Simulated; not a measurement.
# Lu3Si2Br: from a guess to a relaxed structure, part 2 of 4

The task: take a trial cell of Lu3Si2Br to zero force and stress.

DFT PBE, scalar-relativistic, plane waves, PAW. The steps go on from the part before.

### 3 Coarse relaxation

input.yaml, as its differences from that of step 2:

```diff
@@ -25 +25,6 @@
   eigenvalues: true
+relax:
+  adjacent_minimum: "off"
+  f_tol: 0.04
+  max_steps: 70
+  cell: { stress_tol: 0.4 }
```

Started as:

```console
$ dft run input.yaml --threads 1 --pin off --max-ram 2560MiB --backend cpu --events-out ev --progress --plain --runs-dir out
```

Log:

```text
Warning: RAYON_NUM_THREADS=1 ignored (pool sized by the plan → 1); use --threads N
Engine: dft, x86_64-unknown-linux-gnu
Pseudopotentials: kind: paw
Pseudopotential: Lu, paw, valence charge 25, recommended cutoff 420 eV (normal), Lu.paw
Pseudopotential: Si, paw, valence charge 4, recommended cutoff 420 eV (normal), Si.paw
Pseudopotential: Br, paw, valence charge 7, recommended cutoff 420 eV (normal), Br.paw
Functional definition: PBE
  parameter kappa = 0.804
  parameter beta = 0.06672455060314922
  exchange = pbe_x(kappa = kappa, mu = beta*pi^2/3)
  correlation = pbe_c(beta = beta)
Crystal: 6 atoms, lattice volume = 157.462 Å³
Basis set: ecut = 420 eV, 3069 PW (Γ), exchange–correlation on 64×64×120 points (8 copies of the dense FFT grid, shifted against one another)
Bands: 54, of which v1, the nominal top of the filled ones, is band 45 counted from 1 (44 counted from 0)
Symmetry: 24 space group operations
Space group: P6/mmm (ITA 191), of the structure as read, at distance tolerance 5.4e-5 Å
k-points: 14 of 72
Non-local potential: Lu, projectors of the file, l = 0: 3, l = 1: 2, l = 2: 2, l = 3: 3
Non-local potential: Si, projectors of the file, l = 0: 2, l = 1: 2, l = 2: 2
Non-local potential: Br, projectors of the file, l = 0: 2, l = 1: 2, l = 2: 2
PAW form: soft (Blöchl's): semilocal exchange-correlation on the pseudo side does not see the compensation charge
PAW one-centre angular grid: Lu, 590 points (default); XC on 64 Gauss nodes
PAW one-centre angular grid: Si, 110 points (default); XC on 64 Gauss nodes
PAW one-centre angular grid: Br, 110 points (default); XC on 64 Gauss nodes
Initial density: superposition of atomic densities (neutral atoms: chi_scale 0, normalization atom), corrected by the library's trained network
Initial wavefunctions: pseudopotential atomic-orbital guess
Functional: x = pbe(κ = 0.804, μ = 0.2195149727645171), c = pbe(β = 0.06672455060314922)
SCF iter   1: F=—  HF=-48242.073666 eV  |F-HF|=—  |Δ(HF+E_count)|=         —  Δρ=1.09e-2  dr2=2.16e0  ethr=1.77e-3  ⟨swp⟩=9.1  Hψ=3691  notcnv=0
preconditioner: auto → LDOS  [metal: Δε(μ)=0.032 eV  Ē_g=6.347 eV  σ=0.100 eV  W_gap=0.18  n_scr=36 (ndim 8)  ℏωp=24.0 eV  f_vac=0.011  D(μ)=8.48/eV (n_scr^D=86)  β→1.0]
SCF iter   2: F=—  HF=-48241.970454 eV  |F-HF|=—  |Δ(HF+E_count)|=   1.03e-1  Δρ=5.18e-3  dr2=1.17e-1  ethr=1.77e-3  ⟨swp⟩=3.2  Hψ=1405  notcnv=0  defer=23
SCF iter   3: F=—  HF=-48241.961038 eV  |F-HF|=—  |Δ(HF+E_count)|=   9.42e-3  Δρ=2.27e-3  dr2=2.12e-2  ethr=1.30e-4  ⟨swp⟩=3.0  Hψ=1502  notcnv=0  defer=34
SCF iter   4: F=—  HF=-48241.960953 eV  |F-HF|=—  |Δ(HF+E_count)|=   8.52e-5  Δρ=2.19e-3  dr2=6.68e-3  ethr=2.36e-5  ⟨swp⟩=3.5  Hψ=2015  notcnv=0  defer=29
SCF iter   5: F=—  HF=-48241.956686 eV  |F-HF|=—  |Δ(HF+E_count)|=   4.27e-3  Δρ=5.39e-4  dr2=3.59e-4  ethr=7.42e-6  ⟨swp⟩=3.1  Hψ=1781  notcnv=0  defer=29
SCF iter   6: F=—  HF=-48241.956709 eV  |F-HF|=—  |Δ(HF+E_count)|=   2.29e-5  Δρ=2.09e-4  dr2=4.73e-5  ethr=3.99e-7  ⟨swp⟩=3.4  Hψ=1793  notcnv=0  defer=29
SCF iter   7: F=—  HF=-48241.956741 eV  |F-HF|=—  |Δ(HF+E_count)|=   3.16e-5  Δρ=1.05e-4  dr2=1.44e-5  ethr=5.25e-8  ⟨swp⟩=3.6  Hψ=2000  notcnv=0  defer=29
SCF iter   8: F=—  HF=-48241.956732 eV  |F-HF|=—  |Δ(HF+E_count)|=   8.68e-6  Δρ=4.24e-5  dr2=3.32e-6  ethr=1.60e-8  ⟨swp⟩=3.3  Hψ=1781  notcnv=0  defer=29
SCF iter   9: F=—  HF=-48241.956732 eV  |F-HF|=—  |Δ(HF+E_count)|=   4.25e-7  Δρ=1.38e-5  dr2=4.70e-7  ethr=3.68e-9  ⟨swp⟩=2.6  Hψ=1462  notcnv=0  defer=29
SCF iter  10: F=—  HF=-48241.956732 eV  |F-HF|=—  |Δ(HF+E_count)|=   4.01e-8  Δρ=5.98e-6  dr2=1.00e-7  ethr=1.11e-10  ⟨swp⟩=17.4  Hψ=5989  notcnv=0
SCF iter  11: F=-48241.956732 eV  HF=-48241.956732 eV  |F-HF|=4.85e-9  |Δ(HF+E_count)|=   3.55e-9  Δρ=1.70e-6  dr2=7.74e-9  ethr=1.11e-10  ⟨swp⟩=6.5  Hψ=3919  notcnv=0
SCF 1 converged in 11 iterations: F = -48241.956732 eV  dr2 = 7.74e-9
relax step   1: F+E_penalty+E_count = -48241.95673224 eV  Δ(F+E_penalty+E_count) = +0.000e0 eV  max|allowed force component| = 7.401e-17 eV/Å  Δτ_max = 0.0000 Å  P = +12.065 GPa  Ω = 157.462 Å³  (11 SCF iters, dr2 threshold 1.00e-7 eV, accepted)
Crystal: 6 atoms, lattice volume = 168.959 Å³
Basis set: ecut = 420 eV, 3321 PW (Γ), exchange–correlation on 64×64×120 points (8 copies of the dense FFT grid, shifted against one another)
Initial density: handed on by an earlier stage of this run
Initial wavefunctions: those handed on with the density
SCF iter   1: F=—  HF=-48244.868438 eV  |F-HF|=—  |Δ(HF+E_count)|=         —  Δρ=2.18e-2  dr2=8.87e0  ethr=3.10e-3  ⟨swp⟩=14.4  Hψ=5037  notcnv=0
preconditioner: auto → Kerker (q_TF=auto, 2.456 Å⁻¹)  [metal: Δε(μ)=0.025 eV  Ē_g=6.214 eV  σ=0.100 eV  W_gap=0.14  n_scr=36 (ndim 8)  ℏωp=23.2 eV  f_vac=0.002  D(μ)=6.62/eV (n_scr^D=54)]
SCF iter   2: F=—  HF=-48244.177699 eV  |F-HF|=—  |Δ(HF+E_count)|=   6.91e-1  Δρ=1.31e-2  dr2=3.65e0  ethr=3.10e-3  ⟨swp⟩=2.2  Hψ=1112  notcnv=0  defer=8
SCF iter   3: F=—  HF=-48244.094244 eV  |F-HF|=—  |Δ(HF+E_count)|=   8.35e-2  Δρ=1.57e-2  dr2=3.45e0  ethr=3.10e-3  ⟨swp⟩=4.2  Hψ=1105  notcnv=0  defer=11
SCF iter   4: F=—  HF=-48243.910631 eV  |F-HF|=—  |Δ(HF+E_count)|=   1.84e-1  Δρ=5.56e-3  dr2=3.62e-1  ethr=3.10e-3  ⟨swp⟩=3.1  Hψ=1503  notcnv=0  defer=22
SCF iter   5: F=—  HF=-48243.903657 eV  |F-HF|=—  |Δ(HF+E_count)|=   6.97e-3  Δρ=4.20e-3  dr2=3.16e-1  ethr=4.02e-4  ⟨swp⟩=3.4  Hψ=1314  notcnv=0  defer=27
SCF iter   6: F=—  HF=-48243.895356 eV  |F-HF|=—  |Δ(HF+E_count)|=   8.30e-3  Δρ=3.23e-3  dr2=1.91e-1  ethr=3.51e-4  ⟨swp⟩=1.1  Hψ=873  notcnv=0  defer=27
SCF iter   7: F=—  HF=-48243.885572 eV  |F-HF|=—  |Δ(HF+E_count)|=   9.78e-3  Δρ=1.34e-3  dr2=3.34e-2  ethr=2.13e-4  ⟨swp⟩=1.0  Hψ=726  notcnv=0  defer=27
SCF iter   8: F=—  HF=-48243.884759 eV  |F-HF|=—  |Δ(HF+E_count)|=   8.13e-4  Δρ=3.68e-4  dr2=5.54e-4  ethr=3.71e-5  ⟨swp⟩=2.0  Hψ=978  notcnv=0  defer=28
SCF iter   9: F=—  HF=-48243.884842 eV  |F-HF|=—  |Δ(HF+E_count)|=   8.25e-5  Δρ=3.86e-4  dr2=4.05e-4  ethr=6.16e-7  ⟨swp⟩=3.1  Hψ=1690  notcnv=0  defer=28
SCF iter  10: F=—  HF=-48243.884814 eV  |F-HF|=—  |Δ(HF+E_count)|=   2.73e-5  Δρ=2.20e-4  dr2=2.46e-4  ethr=4.50e-7  ⟨swp⟩=3.5  Hψ=1885  notcnv=0  defer=28
SCF iter  11: F=—  HF=-48243.884785 eV  |F-HF|=—  |Δ(HF+E_count)|=   2.89e-5  Δρ=1.47e-4  dr2=9.04e-5  ethr=2.74e-7  ⟨swp⟩=2.0  Hψ=1096  notcnv=0  defer=28
SCF iter  12: F=—  HF=-48243.884775 eV  |F-HF|=—  |Δ(HF+E_count)|=   1.01e-5  Δρ=2.57e-5  dr2=3.32e-6  ethr=1.00e-7  ⟨swp⟩=2.8  Hψ=1579  notcnv=0  defer=28
SCF iter  13: F=—  HF=-48243.884777 eV  |F-HF|=—  |Δ(HF+E_count)|=   1.38e-6  Δρ=3.44e-5  dr2=2.21e-6  ethr=3.69e-9  ⟨swp⟩=3.1  Hψ=1943  notcnv=0  defer=28
SCF iter  14: F=-48243.884776 eV  HF=-48243.884776 eV  |F-HF|=4.28e-8  |Δ(HF+E_count)|=   9.04e-7  Δρ=8.01e-6  dr2=1.14e-7  ethr=6.67e-10  ⟨swp⟩=16.4  Hψ=6866  notcnv=0
SCF 2 converged in 14 iterations: F = -48243.884776 eV  dr2 = 1.14e-7
relax step   2: F+E_penalty+E_count = -48243.88477580 eV  Δ(F+E_penalty+E_count) = -1.928e0 eV  max|allowed force component| = 1.850e-17 eV/Å  Δτ_max = 0.0000 Å  P = +6.469 GPa  Ω = 168.959 Å³  energy of the carried Pulay correction = -2.903e-3 eV  (14 SCF iters, dr2 threshold 6.00e-7 eV, accepted)
Crystal: 6 atoms, lattice volume = 173.168 Å³
Basis set: ecut = 420 eV, 3403 PW (Γ), exchange–correlation on 64×64×120 points (8 copies of the dense FFT grid, shifted against one another)
iter 1 solved again at ethr=2.62e-3 eV; its pass at ethr=3.10e-3 eV (dr2=2.36e0 eV) is discarded
SCF iter   1: F=—  HF=-48245.721175 eV  |F-HF|=—  |Δ(HF+E_count)|=         —  Δρ=1.23e-2  dr2=2.35e0  ethr=2.62e-3  ⟨swp⟩=1.4  Hψ=6131  notcnv=0
preconditioner: auto → Kerker (q_TF=auto, 2.446 Å⁻¹)  [metal: Δε(μ)=0.066 eV  Ē_g=6.184 eV  σ=0.100 eV  W_gap=0.33  n_scr=40 (ndim 8)  ℏωp=22.9 eV  f_vac=0.000  D(μ)=6.34/eV (n_scr^D=42)]
SCF iter   2: F=—  HF=-48245.529859 eV  |F-HF|=—  |Δ(HF+E_count)|=   1.91e-1  Δρ=6.87e-3  dr2=8.12e-1  ethr=2.61e-3  ⟨swp⟩=1.5  Hψ=878  notcnv=0
SCF iter   3: F=—  HF=-48245.449696 eV  |F-HF|=—  |Δ(HF+E_count)|=   8.02e-2  Δρ=3.26e-3  dr2=5.98e-2  ethr=9.03e-4  ⟨swp⟩=3.8  Hψ=1582  notcnv=0  defer=25
SCF iter   4: F=—  HF=-48245.452128 eV  |F-HF|=—  |Δ(HF+E_count)|=   2.43e-3  Δρ=2.24e-3  dr2=2.06e-2  ethr=6.64e-5  ⟨swp⟩=3.6  Hψ=1887  notcnv=0  defer=25
SCF iter   5: F=—  HF=-48245.444774 eV  |F-HF|=—  |Δ(HF+E_count)|=   7.35e-3  Δρ=1.12e-3  dr2=1.85e-2  ethr=2.29e-5  ⟨swp⟩=3.2  Hψ=2035  notcnv=0  defer=24
SCF iter   6: F=—  HF=-48245.443216 eV  |F-HF|=—  |Δ(HF+E_count)|=   1.56e-3  Δρ=4.59e-4  dr2=2.02e-3  ethr=2.06e-5  ⟨swp⟩=1.9  Hψ=841  notcnv=0  defer=24
SCF iter   7: F=—  HF=-48245.443102 eV  |F-HF|=—  |Δ(HF+E_count)|=   1.14e-4  Δρ=3.25e-4  dr2=6.99e-5  ethr=2.24e-6  ⟨swp⟩=2.8  Hψ=1412  notcnv=0  defer=24
SCF iter   8: F=—  HF=-48245.443039 eV  |F-HF|=—  |Δ(HF+E_count)|=   6.23e-5  Δρ=2.17e-4  dr2=2.99e-5  ethr=7.76e-8  ⟨swp⟩=3.1  Hψ=1907  notcnv=0  defer=24
SCF iter   9: F=—  HF=-48245.443037 eV  |F-HF|=—  |Δ(HF+E_count)|=   2.78e-6  Δρ=1.35e-4  dr2=1.42e-5  ethr=3.32e-8  ⟨swp⟩=3.0  Hψ=1752  notcnv=0  defer=24
SCF iter  10: F=—  HF=-48245.443035 eV  |F-HF|=—  |Δ(HF+E_count)|=   2.10e-6  Δρ=5.53e-5  dr2=3.14e-6  ethr=1.58e-8  ⟨swp⟩=3.1  Hψ=1974  notcnv=0  defer=24
SCF iter  11: F=-48245.443033 eV  HF=-48245.443033 eV  |F-HF|=2.00e-7  |Δ(HF+E_count)|=   1.11e-6  Δρ=2.11e-5  dr2=5.23e-7  ethr=6.67e-10  ⟨swp⟩=15.6  Hψ=6772  notcnv=0
SCF 3 converged in 11 iterations: F = -48245.443033 eV  dr2 = 5.23e-7
relax step   3: F+E_penalty+E_count = -48245.44303321 eV  Δ(F+E_penalty+E_count) = -1.558e0 eV  max|allowed force component| = 1.696e-17 eV/Å  Δτ_max = 0.0000 Å  P = +2.333 GPa  Ω = 173.168 Å³  energy of the carried Pulay correction = -4.261e-3 eV  (11 SCF iters, dr2 threshold 6.00e-7 eV, accepted)
[... from here on, the SCF cycles and remarks between the steps are left out ...]
relax step   4: F+E_penalty+E_count = -48246.56478509 eV  Δ(F+E_penalty+E_count) = -1.122e0 eV  max|allowed force component| = 1.855e-17 eV/Å  Δτ_max = 0.0000 Å  P = +0.250 GPa  Ω = 171.225 Å³  energy of the carried Pulay correction = -4.239e-3 eV  (9 SCF iters, dr2 threshold 6.00e-7 eV, accepted)
relax step   5: F+E_penalty+E_count = -48247.65690586 eV  Δ(F+E_penalty+E_count) = -1.092e0 eV  max|allowed force component| = 1.480e-16 eV/Å  Δτ_max = 0.0000 Å  P = -0.707 GPa  Ω = 166.803 Å³  energy of the carried Pulay correction = -3.640e-3 eV  (9 SCF iters, dr2 threshold 6.00e-7 eV, accepted)
relax step   6: F+E_penalty+E_count = -48248.72970790 eV  Δ(F+E_penalty+E_count) = -1.073e0 eV  max|allowed force component| = 1.481e-16 eV/Å  Δτ_max = 0.0000 Å  P = -0.866 GPa  Ω = 161.083 Å³  energy of the carried Pulay correction = -2.702e-3 eV  (10 SCF iters, dr2 threshold 6.00e-7 eV, accepted)
relax step   7: F+E_penalty+E_count = -48249.59694722 eV  Δ(F+E_penalty+E_count) = -8.672e-1 eV  max|allowed force component| = 1.480e-16 eV/Å  Δτ_max = 0.0000 Å  P = +0.003 GPa  Ω = 154.397 Å³  energy of the carried Pulay correction = -1.472e-3 eV  (9 SCF iters, dr2 threshold 6.00e-7 eV, accepted)
relax step   8: F+E_penalty+E_count = -48249.96958948 eV  Δ(F+E_penalty+E_count) = -3.726e-1 eV  max|allowed force component| = 3.300e-16 eV/Å  Δτ_max = 0.0000 Å  P = +2.507 GPa  Ω = 147.962 Å³  energy of the carried Pulay correction = -2.417e-4 eV  (8 SCF iters, dr2 threshold 6.00e-7 eV, accepted)
relax step   9: F+E_penalty+E_count = -48250.02892277 eV  Δ(F+E_penalty+E_count) = -5.933e-2 eV  max|allowed force component| = 1.077e-16 eV/Å  Δτ_max = 0.0000 Å  P = -0.047 GPa  Ω = 156.427 Å³  energy of the carried Pulay correction = -2.373e-3 eV  (9 SCF iters, dr2 threshold 6.00e-7 eV, accepted)
relax step  10: F+E_penalty+E_count = -48250.03035357 eV  Δ(F+E_penalty+E_count) = -1.431e-3 eV  max|allowed force component| = 3.115e-16 eV/Å  Δτ_max = 0.0000 Å  P = +0.031 GPa  Ω = 155.931 Å³  energy of the carried Pulay correction = -2.234e-3 eV  (8 SCF iters, dr2 threshold 5.43e-7 eV, accepted)
relax step  11: F+E_penalty+E_count = -48250.07784072 eV  Δ(F+E_penalty+E_count) = -4.749e-2 eV  max|allowed force component| = 3.302e-16 eV/Å  Δτ_max = 0.0000 Å  P = +0.464 GPa  Ω = 155.931 Å³  stress off target by 6.66e-1 GPa  SCF on the basis re-selected at this cell (its energy is not comparable with the rows above)  (7 SCF iters)
relax step  12: F+E_penalty+E_count = -48250.08169868 eV  Δ(F+E_penalty+E_count) = -3.858e-3 eV  max|allowed force component| = 1.480e-16 eV/Å  Δτ_max = 0.0000 Å  P = +0.035 GPa  Ω = 157.874 Å³  energy of the carried Pulay correction = -3.845e-4 eV  (8 SCF iters, dr2 threshold 6.00e-7 eV, accepted)
iter 1 solved again at ethr=4.44e-7 eV; its pass at ethr=3.10e-3 eV (dr2=4.00e-4 eV) is discarded
SCF iter   1: F=—  HF=-48250.082155 eV  |F-HF|=—  |Δ(HF+E_count)|=         —  Δρ=3.11e-5  dr2=2.23e-7  ethr=4.44e-7  ⟨swp⟩=4.8  Hψ=6578  notcnv=0
eigensolver tolerance schedule: the retry pair's looser diagonalisation over-reported the residual by 1794.56 of it (diagonalisation noise at 0.35 of the residual, at the tolerance the schedule requests for it); recorded, not acted on — ethr = c·dr2/N_el stays at c = 1.0e-1
preconditioner: auto → Kerker (q_TF=auto, 2.484 Å⁻¹)  [metal: Δε(μ)=0.077 eV  Ē_g=6.386 eV  σ=0.100 eV  W_gap=0.39  n_scr=40 (ndim 8)  ℏωp=24.0 eV  f_vac=0.000  D(μ)=2.76/eV (n_scr^D=20)]
SCF iter   2: F=—  HF=-48250.082099 eV  |F-HF|=—  |Δ(HF+E_count)|=   5.61e-5  Δρ=1.60e-5  dr2=7.39e-8  ethr=2.47e-10  ⟨swp⟩=4.1  Hψ=2501  notcnv=0
SCF iter   3: F=—  HF=-48250.082101 eV  |F-HF|=—  |Δ(HF+E_count)|=   1.71e-6  Δρ=9.22e-6  dr2=4.80e-8  ethr=8.21e-11  ⟨swp⟩=3.0  Hψ=1657  notcnv=0
SCF iter   4: F=—  HF=-48250.082101 eV  |F-HF|=—  |Δ(HF+E_count)|=   3.82e-7  Δρ=2.10e-6  dr2=6.59e-9  ethr=5.34e-11  ⟨swp⟩=3.1  Hψ=1541  notcnv=0
SCF iter   5: F=-48250.082101 eV  HF=-48250.082101 eV  |F-HF|=3.97e-9  |Δ(HF+E_count)|=   1.78e-8  Δρ=9.13e-7  dr2=1.24e-9  ethr=4.27e-12  ⟨swp⟩=8.8  Hψ=4454  notcnv=0
SCF 13 converged in 5 iterations: F = -48250.082101 eV  dr2 = 1.24e-9
relax step  13: F+E_penalty+E_count = -48250.08210145 eV  Δ(F+E_penalty+E_count) = -4.028e-4 eV  max|allowed force component| = 1.598e-16 eV/Å  Δτ_max = 0.0000 Å  P = +0.038 GPa  Ω = 157.874 Å³  stress off target by 6.27e-2 GPa  SCF on the basis re-selected at this cell (its energy is not comparable with the rows above)  (5 SCF iters)
basis re-selected at this cell: Δ(F+E_penalty+E_count) = -4.028e-4 eV, ΔP = +0.003 GPa vs the last step (what re-selecting the basis moved, of the pressure what is left beyond the Pulay correction that the steps carried, after the strain that the cell walked since its last selection, with what the two solves' SCF thresholds leave and, on support functions, any second-order correction that the steps lacked; it is no measure of the basis error at this ecutwfc). This SCF's stress stands 6.27e-2 GPa from its target on what of the cell is left free (relax.cell.stress_tol is 4.00e-1 GPa) and its largest allowed force component is 1.60e-16 eV/Å (relax.f_tol is 4.00e-2 eV/Å): within both
SCF converged after 5 iterations
Free energy (F): -48250.082101 eV
Harris-Foulkes:  -48250.082101 eV  (|F-HF|=3.97e-9)
Internal energy: -48250.068291 eV  (E = F + TS)
E sigma→0 (E₀):  -48250.075196 eV
Entropy (-TS):   -0.013811 eV (-2.302 meV/atom)
Fermi energy:    10.219232 eV
--- Per-component energies (eV) ---
  E_band       = -216.247643
  E_kinetic    = 1463.434310
  E_local      = -25036.569676  (includes V_loc(G=0)·N_el)
  E_nonlocal   = 1853.295988
  E_hartree    = 10715.350621
  E_xc         = -1025.873231
  E_vxc        = -967.128173  (∫ρ·V_xc dr)
  E_paw        = -25394.230002  (= ΣΔE_a)
  E_vpaw       = 1040.018295  (= ΣTr[D̂ρ^β])
  E_aug_tail   = 0.000115  (compensation charges beyond the density's cutoff)
  E_ewald      = -10825.476416
  E_smearing   = -0.013811  (= −TS)
  E_closure    = -0.000000  (closes the sum)
  Σ components = -48250.082101   (vs F -48250.082101, Δ=0.00e0)
--- Forces (eV/Å), atoms counted from 1 ---
  atom   1  Lu     0.00000000    -0.00000000    -0.00000000
  atom   2  Lu     0.00000000     0.00000000     0.00000000
  atom   3  Lu     0.00000000    -0.00000000     0.00000000
  atom   4  Si    -0.00000000    -0.00000000    -0.00000000
  atom   5  Si    -0.00000000     0.00000000     0.00000000
  atom   6  Br    -0.00000000     0.00000000     0.00000000
  max |Σ_I F_I| component: 5.55e-17 eV/Å
--- Stress (GPa, compression-positive) ---
        0.062681      -0.000000       0.000000
        0.000000       0.062681       0.000000
        0.000000      -0.000000      -0.012092
  P = ⅓ Tr σ = 0.0378 GPa (0.378 kbar)
--- Band table (eV; the first three rows and the last of 14) ---
  k-point 0: bands = ["-46.3917", "-45.7529", "-45.7241", "-17.1879", "-17.1064", "-17.1064", "-16.6405", "-16.6405", "-16.4174", "-16.3506", "-16.3003", "-16.3003", "-6.0291", "2.0861", "4.5701", "4.6997", "4.8041", "4.8041", "4.8326", "4.8333", "4.8370", "4.8370", "5.3488", "5.3622", "5.4369", "5.4370", "5.4370", "5.4383", "5.4435", "5.4435", "5.4558", "5.4558", "5.4582", "5.4757", "5.4757", "5.4899", "5.5503", "5.6887", "5.6887", "6.5729", "8.3598", "8.3598", "9.1770", "10.9816", "10.9816", "11.1954", "11.1954", "11.1985", "11.1985", "11.3365", "11.7401", "11.7401", "12.6448", "12.8348"]
  k-point 1: bands = ["-46.3917", "-45.7529", "-45.7240", "-17.1970", "-17.1062", "-17.1062", "-16.6404", "-16.6404", "-16.4207", "-16.3532", "-16.3003", "-16.3003", "-5.8819", "2.6314", "3.8697", "4.8262", "4.8326", "4.8355", "4.8355", "4.8395", "4.8395", "4.8501", "4.9950", "5.3480", "5.3622", "5.3689", "5.3689", "5.4357", "5.4357", "5.4359", "5.4383", "5.4632", "5.4632", "5.4855", "5.4924", "5.4924", "5.5846", "5.5846", "5.6962", "6.2268", "8.1456", "8.1456", "8.7621", "9.0056", "10.6900", "10.6900", "10.7325", "10.7325", "12.0375", "12.0375", "12.8461", "12.8461", "13.6492", "13.6492"]
  k-point 2: bands = ["-46.3916", "-45.7513", "-45.7258", "-17.1873", "-17.1204", "-17.1061", "-16.6190", "-16.6025", "-16.4140", "-16.3548", "-16.3406", "-16.3069", "-6.0218", "2.0751", "4.2545", "4.7018", "4.7997", "4.8127", "4.8311", "4.8327", "4.8373", "4.8373", "5.3542", "5.3636", "5.4234", "5.4296", "5.4306", "5.4326", "5.4359", "5.4454", "5.4493", "5.4557", "5.4610", "5.4818", "5.4829", "5.4888", "5.5791", "5.6154", "5.8577", "6.8618", "8.6423", "8.9135", "9.0626", "10.3654", "10.4001", "10.4428", "11.0239", "11.3385", "11.4573", "11.9838", "12.1669", "12.2945", "12.4771", "12.6062"]
  k-point 13: bands = ["-46.3911", "-45.7388", "-45.7388", "-17.1941", "-17.1045", "-17.1045", "-16.6765", "-16.4462", "-16.4462", "-16.3887", "-16.3887", "-16.3190", "-5.8539", "2.9187", "2.9187", "4.3697", "4.8331", "4.8340", "4.8382", "4.8382", "4.8387", "4.8387", "4.8417", "5.3883", "5.3883", "5.3916", "5.3916", "5.4228", "5.4405", "5.4405", "5.4575", "5.4637", "5.4722", "5.4722", "5.4806", "5.4806", "5.4975", "6.5952", "6.5952", "7.0535", "7.0535", "7.8732", "8.9139", "9.8458", "9.8458", "10.8702", "10.8702", "11.3223", "11.3871", "11.3871", "12.7338", "12.7338", "12.8228", "13.0253"]
--- Relaxed structure (11 steps of the walk, 11 accepted, 2 SCFs on fresh bases) ---
  F+E_penalty+E_count = -48250.08210145 eV   max|allowed force component| = 1.598e-16 eV/Å   (the final SCF, on the basis selected at the relaxed cell)
  cell:  # Å, volume = 157.8743 Å³
    - [5.685558057207475, 1.924077021038812e-33, 0.0]
    - [-2.8427790286037373, 4.923837712232972, 0.0]
    - [0.0, 0.0, 5.639423077576307]
  atoms:
    - { symbol: Lu, position: [0.33333333333333326, 0.6666666666666665, 0.0] }
    - { symbol: Lu, position: [0.6666666666666666, 0.33333333333333326, 0.0] }
    - { symbol: Lu, position: [-6.344684990797162e-35, 6.915272905229908e-36, 0.0] }
    - { symbol: Si, position: [0.33333333333333326, 0.6666666666666665, 0.5000000000000001] }
    - { symbol: Si, position: [0.6666666666666666, 0.33333333333333326, 0.5000000000000001] }
    - { symbol: Br, position: [-7.68433796912268e-36, -2.954335525192895e-35, 0.5000000000000001] }
```

Wall time 2.6 min (1 thread of AMD EPYC 7R43 (Zen 3), shared host); peak memory 0.53 GiB.

The steps of the relaxation:

| step | E - E(step 1) (eV/cell) | largest force component (eV/Å) | pressure (GPa) | volume (Å³) |
| --- | --- | --- | --- | --- |
| 1 | 0.0000 | 0.0000 | 12.06 | 157.46 |
| 2 | -1.9280 | 0.0000 | 6.47 | 168.96 |
| 3 | -3.4863 | 0.0000 | 2.33 | 173.17 |
| 4 | -4.6081 | 0.0000 | 0.25 | 171.22 |
| 5 | -5.7002 | 0.0000 | -0.71 | 166.80 |
| 6 | -6.7730 | 0.0000 | -0.87 | 161.08 |
| 7 | -7.6402 | 0.0000 | 0.00 | 154.40 |
| 8 | -8.0129 | 0.0000 | 2.51 | 147.96 |
| 9 | -8.0722 | 0.0000 | -0.05 | 156.43 |
| 10 | -8.0736 | 0.0000 | 0.03 | 155.93 |
| 11 | -8.1211 | 0.0000 | 0.46 | 155.93 |
| 12 | -8.1250 | 0.0000 | 0.04 | 157.87 |
| 13 | -8.1254 | 0.0000 | 0.04 | 157.87 |

Step 1 is the start. Steps 11, 13 each repeat the geometry before them on a plane-wave basis chosen anew, so the energy can jump there without any move.

|  | before | after | change |
| --- | --- | --- | --- |
| a (Å) | 4.718 | 5.686 | +20.5 % |
| b (Å) | 4.718 | 5.686 | +20.5 % |
| c (Å) | 8.169 | 5.639 | -31.0 % |
| volume (Å³/atom) | 26.24 | 26.31 | +0.3 % |
| shortest distance (Å) | 2.724 | 2.820 | +3.5 % |
| space group (0.01 Å) | P6/mmm | P6/mmm | same |

The run keeps the 24 symmetry operations of the start, so it could not have lowered the symmetry.

[end of part 2 of 4]
